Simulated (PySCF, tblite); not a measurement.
# C₂H₁₅AlFOSi₅ radical, an adsorbate on a surface model as drawn (Si 5-ring): infrared bands and interaction energy, part 3 of 3

tblite 0.8.0 and PySCF 2.14.0. Atoms count from 0, parts from 1.

### 5 Counterpoise and decomposition: revPBE-D3(BJ)/6-31G

What the job is given:

```
{"job": {"kind": "inter", "xc": "revPBE", "basis": "6-31G", "disp": "d3bj"}, "charge": 0, "multiplicity": 2, "parts": [{"atoms": "0-23", "charge": 0, "multiplicity": 1}, {"atoms": "24-24", "charge": 0, "multiplicity": 2}]}
Si     0.634687    -1.811355    -0.497615
Si    -0.632554    -0.937927    -2.282555
Si    -2.373040     0.494121    -1.657170
Si    -3.132889     0.199121     0.531547
Si    -1.637071     0.931534     2.109960
O     -0.183996     0.517375     1.558033
Al     1.355556     0.197942     0.883020
C      2.679869    -0.513206     2.213908
C      1.882954     1.483361    -0.574653
H      1.796276    -2.650650    -0.862920
H     -0.159177    -2.795875     0.273244
H     -1.112954    -2.110319    -3.038231
H      0.334856    -0.350752    -3.224709
H     -3.434759     0.352358    -2.672864
H     -1.902368     1.873052    -1.880951
H     -4.463114     0.805485     0.715748
H     -3.392775    -1.248648     0.698366
H     -1.708609     0.623241     3.532417
H      2.349116    -1.465215     2.645442
H      3.664389    -0.691022     1.771999
H      2.835962     0.167306     3.059134
H      1.035100     1.865486    -1.152877
H      2.386262     2.360212    -0.154962
H      2.587758     1.045470    -1.288075
F     -1.698062     2.548530     2.102805
```

Method: revPBE-D3(BJ)/6-31G interaction energy, counterpoise and uncorrected, gas phase.

What it wrote:

```text
part 1, own basis, geometry of the cluster
coarse grid: 22304 points
cycle   1  E = -1849.4581618955  dE =  6.311e-01  |g| = 1.177e+00  |ddm| = 4.539e+00
cycle   2  E = -1844.0183213441  dE =  5.440e+00  |g| = 4.072e+00  |ddm| = 1.307e+01
cycle   3  E = -1849.8041728091  dE = -5.786e+00  |g| = 4.198e-01  |ddm| = 1.272e+01
cycle   4  E = -1849.6418953238  dE =  1.623e-01  |g| = 5.350e-01  |ddm| = 2.037e+00
cycle   5  E = -1849.7973050853  dE = -1.554e-01  |g| = 3.282e-01  |ddm| = 2.497e+00
cycle   6  E = -1849.8508269766  dE = -5.352e-02  |g| = 1.501e-01  |ddm| = 1.424e+00
cycle   7  E = -1849.8478233100  dE =  3.004e-03  |g| = 1.605e-01  |ddm| = 2.397e-01
cycle   8  E = -1849.8357626653  dE =  1.206e-02  |g| = 2.059e-01  |ddm| = 1.773e-01
cycle   9  E = -1849.8440416383  dE = -8.279e-03  |g| = 1.720e-01  |ddm| = 9.710e-02
cycle  10  E = -1849.8563324161  dE = -1.229e-02  |g| = 1.157e-01  |ddm| = 1.953e-01
cycle  11  E = -1849.8645557600  dE = -8.223e-03  |g| = 1.644e-02  |ddm| = 3.230e-01
cycle  12  E = -1849.8646731681  dE = -1.174e-04  |g| = 6.533e-03  |ddm| = 5.812e-02
cycle  13  E = -1849.8646656739  dE =  7.494e-06  |g| = 7.106e-03  |ddm| = 4.511e-02
cycle  14  E = -1849.8647028654  dE = -3.719e-05  |g| = 5.700e-04  |ddm| = 2.469e-02
cycle  15  E = -1849.8647028635  dE =  1.944e-09  |g| = 5.090e-04  |ddm| = 1.317e-03
final grid: 185728 points
cycle  16  E = -1849.6964775431  dE =  7.192e-05  |g| = 1.909e-02  |ddm| = 5.317e-02
cycle  17  E = -1849.6906576686  dE =  5.820e-03  |g| = 9.422e-02  |ddm| = 3.345e-01
cycle  18  E = -1849.6928866105  dE = -2.229e-03  |g| = 7.154e-02  |ddm| = 5.296e-01
cycle  19  E = -1849.6965182270  dE = -3.632e-03  |g| = 1.103e-02  |ddm| = 1.964e-01
cycle  20  E = -1849.6965663532  dE = -4.813e-05  |g| = 6.877e-03  |ddm| = 1.349e-02
cycle  21  E = -1849.6965986087  dE = -3.226e-05  |g| = 1.656e-03  |ddm| = 1.684e-02
cycle  22  E = -1849.6966002788  dE = -1.670e-06  |g| = 5.910e-04  |ddm| = 3.638e-03
cycle  23  E = -1849.6966005196  dE = -2.408e-07  |g| = 1.625e-04  |ddm| = 1.460e-03
cycle  24  E = -1849.6966005395  dE = -1.990e-08  |g| = 1.950e-05  |ddm| = 6.235e-04
cycle  25  E = -1849.6966005398  dE = -2.428e-10  |g| = 6.030e-06  |ddm| = 4.926e-05
converged SCF energy = -1849.6966005398

part 2, own basis, geometry of the cluster
coarse grid: 1088 points
cycle   1  E = -99.6682300252  dE = -3.762e-02  |g| = 8.973e-02  |ddm| = 6.340e-01
cycle   2  E = -99.6691058238  dE = -8.758e-04  |g| = 8.256e-02  |ddm| = 9.996e-02
cycle   3  E = -99.6712124533  dE = -2.107e-03  |g| = 5.115e-03  |ddm| = 4.789e-02
cycle   4  E = -99.6712240941  dE = -1.164e-05  |g| = 3.106e-04  |ddm| = 4.977e-03
cycle   5  E = -99.6712247363  dE = -6.423e-07  |g| = 1.614e-04  |ddm| = 2.987e-03
final grid: 11608 points
cycle   6  E = -99.6776408954  dE = -3.344e-06  |g| = 2.299e-04  |ddm| = 2.570e-03
cycle   7  E = -99.6776409155  dE = -2.004e-08  |g| = 1.554e-04  |ddm| = 2.470e-04
cycle   8  E = -99.6776409227  dE = -7.219e-09  |g| = 4.279e-05  |ddm| = 1.085e-04
cycle   9  E = -99.6776409234  dE = -6.841e-10  |g| = 7.097e-07  |ddm| = 3.151e-05
converged SCF energy = -99.6776409234

part 1, own basis, relaxed alone
coarse grid: 22304 points
cycle   1  E = -1849.6600846059  dE =  4.833e-01  |g| = 1.126e+00  |ddm| = 4.505e+00
cycle   2  E = -1846.5715768766  dE =  3.089e+00  |g| = 3.233e+00  |ddm| = 5.648e+00
cycle   3  E = -1849.8138436296  dE = -3.242e+00  |g| = 6.588e-01  |ddm| = 5.504e+00
cycle   4  E = -1849.9318231331  dE = -1.180e-01  |g| = 2.321e-01  |ddm| = 1.183e+00
cycle   5  E = -1849.9450145162  dE = -1.319e-02  |g| = 4.743e-02  |ddm| = 3.134e-01
cycle   6  E = -1849.9460429658  dE = -1.028e-03  |g| = 1.447e-02  |ddm| = 1.650e-01
cycle   7  E = -1849.9461123925  dE = -6.943e-05  |g| = 3.995e-03  |ddm| = 3.136e-02
cycle   8  E = -1849.9461176029  dE = -5.210e-06  |g| = 1.199e-03  |ddm| = 7.933e-03
final grid: 185728 points
cycle   9  E = -1849.7769592286  dE =  1.691e-05  |g| = 1.704e-02  |ddm| = 3.712e-02
cycle  10  E = -1849.7766972702  dE =  2.620e-04  |g| = 3.879e-02  |ddm| = 5.456e-02
cycle  11  E = -1849.7770189904  dE = -3.217e-04  |g| = 4.519e-03  |ddm| = 4.312e-02
cycle  12  E = -1849.7770240931  dE = -5.103e-06  |g| = 2.763e-04  |ddm| = 5.509e-03
cycle  13  E = -1849.7770241197  dE = -2.656e-08  |g| = 7.131e-05  |ddm| = 7.177e-04
cycle  14  E = -1849.7770241220  dE = -2.305e-09  |g| = 2.235e-05  |ddm| = 2.122e-04
cycle  15  E = -1849.7770241221  dE = -1.769e-10  |g| = 5.028e-06  |ddm| = 4.278e-05
converged SCF energy = -1849.7770241221

part 2, own basis, relaxed alone: E = -99.6776409234 (as before)

cluster
final grid: 197328 points
cycle   1  E = -1949.4784389289  dE = -3.132e-01  |g| = 3.645e-01  |ddm| = 1.722e+00
cycle   2  E = -1948.3659628748  dE =  1.112e+00  |g| = 1.454e+00  |ddm| = 2.283e+00
cycle   3  E = -1949.5485734031  dE = -1.183e+00  |g| = 1.122e-01  |ddm| = 1.921e+00
cycle   4  E = -1949.5441515675  dE =  4.422e-03  |g| = 1.375e-01  |ddm| = 3.277e-01
cycle   5  E = -1949.5544183838  dE = -1.027e-02  |g| = 3.270e-02  |ddm| = 1.921e-01
cycle   6  E = -1949.5552582863  dE = -8.399e-04  |g| = 4.577e-03  |ddm| = 6.835e-02
cycle   7  E = -1949.5552660394  dE = -7.753e-06  |g| = 3.365e-03  |ddm| = 1.177e-02
cycle   8  E = -1949.5552726815  dE = -6.642e-06  |g| = 1.254e-03  |ddm| = 6.000e-03
cycle   9  E = -1949.5552734319  dE = -7.504e-07  |g| = 8.137e-04  |ddm| = 3.704e-03
cycle  10  E = -1949.5552738160  dE = -3.841e-07  |g| = 3.026e-04  |ddm| = 1.762e-03
cycle  11  E = -1949.5552738731  dE = -5.706e-08  |g| = 6.987e-05  |ddm| = 6.881e-04
cycle  12  E = -1949.5552738777  dE = -4.633e-09  |g| = 2.213e-05  |ddm| = 2.174e-04
cycle  13  E = -1949.5552738781  dE = -3.174e-10  |g| = 7.145e-06  |ddm| = 5.220e-05
converged SCF energy = -1949.5552738781

part 1 in the basis of the cluster
final grid: 197328 points
cycle   1  E = -1849.6980308483  dE = -1.433e-03  |g| = 4.646e-03  |ddm| = 1.990e-01
cycle   2  E = -1849.6966018107  dE =  1.429e-03  |g| = 4.308e-02  |ddm| = 1.573e-01
cycle   3  E = -1849.6980342277  dE = -1.432e-03  |g| = 4.014e-03  |ddm| = 1.575e-01
cycle   4  E = -1849.6980431221  dE = -8.894e-06  |g| = 2.054e-03  |ddm| = 8.659e-03
cycle   5  E = -1849.6980446363  dE = -1.514e-06  |g| = 8.204e-04  |ddm| = 2.723e-03
cycle   6  E = -1849.6980450759  dE = -4.396e-07  |g| = 1.837e-04  |ddm| = 2.321e-03
cycle   7  E = -1849.6980450850  dE = -9.111e-09  |g| = 1.001e-04  |ddm| = 2.897e-04
cycle   8  E = -1849.6980450896  dE = -4.531e-09  |g| = 5.202e-05  |ddm| = 1.799e-04
cycle   9  E = -1849.6980450913  dE = -1.698e-09  |g| = 1.885e-05  |ddm| = 1.064e-04
cycle  10  E = -1849.6980450915  dE = -2.592e-10  |g| = 3.569e-06  |ddm| = 5.315e-05
converged SCF energy = -1849.6980450915

part 2 in the basis of the cluster
final grid: 197328 points
cycle   1  E = -99.6864302159  dE = -8.791e-03  |g| = 3.487e-02  |ddm| = 3.630e-01
cycle   2  E = -99.6863324341  dE =  9.778e-05  |g| = 3.934e-02  |ddm| = 5.038e-02
cycle   3  E = -99.6868393081  dE = -5.069e-04  |g| = 8.706e-04  |ddm| = 2.742e-02
cycle   4  E = -99.6868489734  dE = -9.665e-06  |g| = 7.576e-04  |ddm| = 1.093e-02
cycle   5  E = -99.6868544252  dE = -5.452e-06  |g| = 7.652e-04  |ddm| = 6.115e-03
cycle   6  E = -99.6867286155  dE =  1.258e-04  |g| = 1.704e-03  |ddm| = 1.670e-01
cycle   7  E = -99.6867231675  dE =  5.448e-06  |g| = 1.834e-03  |ddm| = 9.157e-03
cycle   8  E = -99.6867365544  dE = -1.339e-05  |g| = 2.037e-03  |ddm| = 2.454e-02
cycle   9  E = -99.6866783958  dE =  5.816e-05  |g| = 2.668e-03  |ddm| = 1.210e-01
cycle  10  E = -99.6866415211  dE =  3.687e-05  |g| = 5.354e-03  |ddm| = 1.007e-01
cycle  11  E = -99.6866516588  dE = -1.014e-05  |g| = 3.881e-03  |ddm| = 1.584e-02
cycle  12  E = -99.6866587842  dE = -7.125e-06  |g| = 2.515e-03  |ddm| = 4.182e-03
cycle  13  E = -99.6866595476  dE = -7.634e-07  |g| = 2.235e-03  |ddm| = 1.414e-02
cycle  14  E = -99.6866635333  dE = -3.986e-06  |g| = 5.370e-05  |ddm| = 4.542e-03
cycle  15  E = -99.6866635356  dE = -2.289e-09  |g| = 3.348e-05  |ddm| = 3.722e-04
cycle  16  E = -99.6866635363  dE = -7.757e-10  |g| = 2.738e-05  |ddm| = 4.814e-05
converged SCF energy = -99.6866635363

Interaction energy (kcal/mol)
  counterpoise     -107.658
  uncorrected      -114.230
  dispersion part    -0.627
  deformation        48.594
  binding           -59.065

Decomposition of the uncorrected value (kcal/mol)
  electrostatic    -121.700
  Pauli             252.829
  orbital          -244.732
  dispersion         -0.627

Charge of each part in the cluster: 0.317 -0.317
```

It took 2.1 min on 1 thread of Intel Xeon 6975P-C, shared host; peak memory 0.59 GiB.

Counterpoise interaction energy: -107.7 kcal/mol.

At this geometry Si4 and F24 of different parts are bonded (1.62 Å), so this energy is mostly that of cutting a chemical bond between strained fragments, not an intermolecular interaction.

### 6 Side by side

Energies in kcal/mol, with wall time:

| run | counterpoise | BSSE | electrostatic | Pauli | orbital | dispersion | time |
| --- | --- | --- | --- | --- | --- | --- | --- |
| PBE0-D3(BJ)/def2-SVP | -141.2 | 4.29 | -118.2 | 229.7 | -256.8 | -0.18 | 2.9 min |
| revPBE-D3(BJ)/6-31G | -107.7 | 6.57 | -121.7 | 252.8 | -244.7 | -0.63 | 2.1 min |

### 7 What came out

This closing draws on all 3 parts.

| quantity | value |
| --- | --- |
| binding energy (GFN2-xTB) | -115.7 kcal/mol |
| strongest single infrared mode (GFN2-xTB) | 1029 cm⁻¹ |
| interaction energy, counterpoise (PBE0-D3(BJ)/def2-SVP) | -141.2 kcal/mol |
| superposition error | 4.29 kcal/mol |
| binding energy (with deformation) | -80.10 kcal/mol |
| ΔG of binding, 298 K, 1 atm (xTB thermal terms) | -71.4 kcal/mol |
| range of the interaction energy over the runs of this table | -141.2 to -107.7 kcal/mol |

Bonds broke on relaxing, so the results belong to the rearranged structure. New bonds formed on relaxing, so the results belong to the rearranged structure. At its xTB geometry the search ends with the contact Si4···F24 (bond, 1.62 Å); 4 starts can't prove it the lowest minimum. No mode is imaginary at GFN2-xTB; the softest lies at 19 cm⁻¹. At this geometry Si4 and F24 of different parts are bonded (1.62 Å), so this energy is mostly that of cutting a chemical bond between strained fragments, not an intermolecular interaction. The parts are strongly deformed in the cluster, so the interaction energy holds bonds cut by the partition and is not to be read as the attraction of intact molecules. With harmonic xTB thermal terms the free energy of binding in the gas phase is about -71.4 kcal/mol; soft modes make that rough. The geometry is that of tight binding, not a minimum at this level, so the binding values are rough. Tight binding gave -115.7 kcal/mol, far from this level. The interaction energy runs from -141.2 (PBE0-D3(BJ)/def2-SVP) to -107.7 kcal/mol (revPBE-D3(BJ)/6-31G). A capped cluster stands for the solid here, so long-range fields and strain are missing, and bands or shifts of the capping hydrogens have no counterpart in it.
